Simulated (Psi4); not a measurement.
# InH2Cl (SMILES [H][In]([H])[Cl]) at PBE0/def2-TZVPPD (core potential, sweep point 5)

What is the energy change on altering one bond length of InH2Cl at PBE0/def2-TZVPPD (core potential, sweep point 5)? 

Program for the calculation: Psi4 1.11.

### 1 The molecule

InH2Cl: 4 atoms, total charge 0, spin state singlet. As SMILES, `[H][In]([H])[Cl]`. Geometry: a GFN2-xTB relaxation, a rough one for these elements and not checked as a minimum.

Bond lengths: In1–Cl4 2.278 Å, In1–H2 1.713 Å, In1–H3 1.713 Å. Angles: H2–In1–Cl4 120.3°, H3–In1–Cl4 120.3°, H2–In1–H3 119.4°.

### 2 A single-point energy at PBE0/def2-TZVPPD (core potential, sweep point 5)

File clh2in.inp:

```
memory 1.6 GB

molecule {
  In     0.13267767     0.22270422    -0.00069920
  H      3.36940058     0.19158043     0.02148619
  H     -1.42689440     3.05848394    -0.03754886
  Cl    -2.07518385    -3.47278749     0.01676187
  units bohr
  symmetry c1
}

set puream true
set scf_type pk
set dft_radial_points 99
set dft_spherical_points 590

energy_value = energy("pbe0/def2-TZVPPD")
```

Started as:

```bash
$ psi4 -n 1 clh2in.inp clh2in.out
```

clh2in.out:

```text
[...]
    !!!  WARNING: ECP capability is in beta. Please check occupations closely.  !!!
[...]
  Running in c1 symmetry.
[...]
  Nuclear repulsion =  101.265289695521304
[...]
  Multiplicity = 1
[...]
  Nalpha       = 20
  Nbeta        = 20
[...]
    Number of basis functions: 141
[...]
   @RKS iter   1:  -651.24990436507164   -7.81231e-01   4.54366e-03 DIIS/ADIIS
[...]
   @RKS iter   8:  -651.42222937710551   -9.80469e-09   2.87307e-07 DIIS
[...]
    Orbital Energies [Eh]
    ---------------------
    Doubly Occupied:
       1A   -101.683829     2A     -9.510405     3A     -7.241658
       4A     -7.238069     5A     -7.237044     6A     -4.740265
       7A     -3.141913     8A     -3.131424     9A     -3.128814
      10A     -0.849526    11A     -0.809769    12A     -0.807836
      13A     -0.804813    14A     -0.804423    15A     -0.773821
      16A     -0.458605    17A     -0.352991    18A     -0.346969
      19A     -0.335033    20A     -0.300711
[...]
  @RKS Final Energy:  -651.42222937710551
   => Energetics <=
    Nuclear Repulsion Energy =            101.2652896955213038
    One-Electron Energy =               -1173.6587332309786689
    Two-Electron Energy =                 455.5377773425115606
    DFT Exchange-Correlation Energy =     -34.5665631841597047
    Empirical Dispersion Energy =           0.0000000000000000
    VV10 Nonlocal Energy =                  0.0000000000000000
    Total Energy =                       -651.4222293771055092
[...]
 Multipole Moments:
 ------------------------------------------------------------------------------------
     Multipole            Electronic (a.u.)      Nuclear  (a.u.)        Total (a.u.)
 ------------------------------------------------------------------------------------
 L = 1.  Multiply by 2.5417464519 to convert [e a0] to [Debye]
 Dipole X            :         16.3506742          -15.9692307            0.3814435
 Dipole Y            :         27.3702607          -26.7309687            0.6392920
 Dipole Z            :         -0.1279690            0.1252654           -0.0027036
 Magnitude           :                                                    0.7444466
[...]
```

It took 26 s on 1 thread of Intel Xeon Platinum 8488C (Sapphire Rapids), shared host; peak memory 1.1 GiB.

### 3 The distorted shape

File calc.in:

```
memory 1600 mb

molecule system {
  0 1
  In    -0.51466124     0.22892898    -0.00513628
  H      3.36940058     0.19158043     0.02148619
  H     -2.07423331     3.06470870    -0.04198594
  Cl    -2.72252276    -3.46656274     0.01232479
  units bohr
  symmetry c1
}

set {
  basis                def2-TZVPPD
  reference            rks
  puream               true
  scf_type             pk
  dft_radial_points    99
  dft_spherical_points 590
}

energy('pbe0')
print_variables()
```

Started as:

```bash
$ psi4 calc.in calc.out -n 1
```

calc.out:

```text
[...]
    !!!  WARNING: ECP capability is in beta. Please check occupations closely.  !!!
[...]
  Running in c1 symmetry.
[...]
  Nuclear repulsion =   99.969581445651016
[...]
  Multiplicity = 1
[...]
  Nalpha       = 20
  Nbeta        = 20
[...]
    Number of basis functions: 141
[...]
   @RKS iter   1:  -651.22911856380631   -8.14117e-01   4.57219e-03 ADIIS/DIIS
[...]
   @RKS iter   8:  -651.40504860703345   -1.10064e-08   2.80481e-07 DIIS
[...]
    Orbital Energies [Eh]
    ---------------------
    Doubly Occupied:
       1A   -101.689646     2A     -9.516143     3A     -7.247476
       4A     -7.243713     5A     -7.242789     6A     -4.746851
       7A     -3.148289     8A     -3.137961     9A     -3.135676
      10A     -0.855238    11A     -0.815197    12A     -0.813997
      13A     -0.810661    14A     -0.807176    15A     -0.779268
      16A     -0.452437    17A     -0.356380    18A     -0.341522
      19A     -0.339787    20A     -0.293324
[...]
  @RKS Final Energy:  -651.40504860703345
   => Energetics <=
    Nuclear Repulsion Energy =             99.9695814456510163
    One-Electron Energy =               -1170.9070420101006675
    Two-Electron Energy =                 454.0612459213292027
    DFT Exchange-Correlation Energy =     -34.5288339639130157
    Empirical Dispersion Energy =           0.0000000000000000
    VV10 Nonlocal Energy =                  0.0000000000000000
    Total Energy =                       -651.4050486070334500
[...]
 Multipole Moments:
 ------------------------------------------------------------------------------------
     Multipole            Electronic (a.u.)      Nuclear  (a.u.)        Total (a.u.)
 ------------------------------------------------------------------------------------
 L = 1.  Multiply by 2.5417464519 to convert [e a0] to [Debye]
 Dipole X            :         15.5888973          -15.4937033            0.0951940
 Dipole Y            :         27.3795233          -26.7355414            0.6439819
 Dipole Z            :         -0.1332460            0.1285248           -0.0047212
 Magnitude           :                                                    0.6509968
[...]
```

Run time: 29 s. Hardware: 1 thread of Intel Xeon Platinum 8488C (Sapphire Rapids), shared host; peak memory 1.1 GiB.

### 4 Results

At PBE0/def2-TZVPPD (core potential, sweep point 5):

```
                                                          quantity          value
                                         first shape: total energy  -651.42223 Eh
                                        first shape: dipole moment         1.89 D
                                          first shape: HOMO energy       -8.18 eV
                                          first shape: LUMO energy       -1.93 eV
                                        first shape: HOMO–LUMO gap        6.25 eV
                                     distorted shape: total energy  -651.40505 Eh
                                    distorted shape: dipole moment         1.65 D
                                      distorted shape: HOMO energy       -7.98 eV
                                      distorted shape: LUMO energy       -1.99 eV
                                    distorted shape: HOMO–LUMO gap        5.99 eV
energy change with the In1–H2 bond stretched from 1.713 to 2.056 Å       0.468 eV
```

What this shows: With the In1–H2 bond stretched from 1.713 to 2.056 Å the energy rises by 0.47 eV (45.1 kJ/mol). The first shape isn't relaxed at this level, so the change isn't measured from a minimum.
